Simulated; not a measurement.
# HF/STO-3G run of GeO (SMILES [O]=[Ge])

What is the vertical ionisation energy of GeO at HF/STO-3G? 

Program for the calculation: unnamed code.

34 further runs of the same task are left out: 34 set aside as unsound or not needed.

## 1. The molecule

The species is GeO (2 atoms), meant as a singlet with charge 0. As SMILES, `[O]=[Ge]`. The shape is that of a PBE0-D4/def2-TZVP optimisation.

Bond lengths: O1–Ge2 1.623 Å.

## 2. The energy at HF/STO-3G

Contents of run.yaml:

```yaml
crystal:
  periodic: [false, false, false]
  atoms:
    - symbol: O
      position_ang: [-0.000000, -0.000000, -0.023040]
    - symbol: Ge
      position_ang: [0.000000, 0.000000, 1.599530]
basis:
  gaussian:
    orbitals: STO-3G
hamiltonian:
  xc: hf
accuracy: high
output:
  orbitals: {seedname: orbitals}
```

Launch:

```bash
$ dft run run.yaml --threads 1 --pin off --max-ram 3480MiB --events-out events.jsonl --progress --plain --runs-dir runs
```

What it wrote:

```text
Warning: RAYON_NUM_THREADS=1 ignored (pool sized by the plan → 1); use --threads N
Functional definition: HF
  name "HF"
  exchange = exact_x
  correlation = 0
303 factors; integrals over basis functions are off by at most 2.6e-8 eV
mean field evaluation 1: about -57833.7205 eV, gradient 3.3e1 eV
mean field evaluation 2: about -57833.7602 eV, gradient 3.3e1 eV
mean field evaluation 4: about -57838.9891 eV, gradient 5.6e0 eV
mean field evaluation 8: about -57839.0828 eV, gradient 2.9e-2 eV
mean field -57839.08283750 eV, -2125.5470895396 hartree, gradient 2.8e-8 eV, S^2 0.000000; 0 other end points of the search recorded, 0 dependent functions left out
reference -57839.08283750 eV, -2125.5470895396 hartree; 20, 20 occupied and 3, 3 virtual orbitals, 303 factors
Total energy: -57839.08283750 eV, -2125.5470895396 hartree
```

Run time: 0.12 s. Hardware: 1 thread of Arm Neoverse V2, shared host.

## 3. The doublet cation at the same level

Contents of molecule.yaml:

```yaml
crystal:
  periodic: [false, false, false]
  atoms:
    - {symbol: O, position_ang: [-0.000000, -0.000000, -0.023040]}
    - {symbol: Ge, position_ang: [0.000000, 0.000000, 1.599530]}
basis:
  gaussian:
    orbitals: STO-3G
magnetization:
  spin_polarized: true
  initial_magnetization: 1
output: {orbitals: {seedname: orbitals}}
hamiltonian:
  xc: hf
total_charge: 1
accuracy: high
```

Launch:

```bash
$ dft run molecule.yaml --threads 1 --pin off --max-ram 3480MiB --events-out events.jsonl --progress --plain --runs-dir runs
```

What it wrote, shortened:

```text
Warning: RAYON_NUM_THREADS=1 ignored (pool sized by the plan → 1); use --threads N
Functional definition: HF
  name "HF"
[...]
303 factors; integrals over basis functions are off by at most 2.6e-8 eV
[...]
mean field -57833.56519833 eV, -2125.3443200401 hartree, gradient 1.6e-8 eV, S^2 0.776319; 10 other end points of the search recorded, 0 dependent functions left out
reference -57833.56519833 eV, -2125.3443200401 hartree; 20, 19 occupied and 3, 4 virtual orbitals, 303 factors
Total energy: -57833.56519833 eV, -2125.3443200401 hartree
```

Wall time 0.68 s (1 thread of Arm Neoverse V2, shared host).

## 4. Summary of results

At HF/STO-3G:

| quantity | value |
| --- | --- |
| singlet GeO: total energy | -2125.54709 Eh |
| singlet GeO: HOMO energy | -7.64 eV |
| singlet GeO: LUMO energy | 6.31 eV |
| singlet GeO: HOMO–LUMO gap | 13.95 eV |
| doublet cation: total energy | -2125.34432 Eh |
| doublet cation: HOMO energy (highest over α and β) | -16.96 eV |
| doublet cation: LUMO energy (lowest over α and β) | -5.84 eV |
| doublet cation: ⟨S²⟩ | 0.776 |
| vertical ionisation energy (to the doublet cation) | 5.518 eV |

Removing an electron at fixed nuclei costs 5.52 eV (127 kcal/mol). The negative HOMO energy of the first species, 7.64 eV, lies 2.12 eV above that difference. In a minimal basis such a difference can be off by several eV, whatever the method.
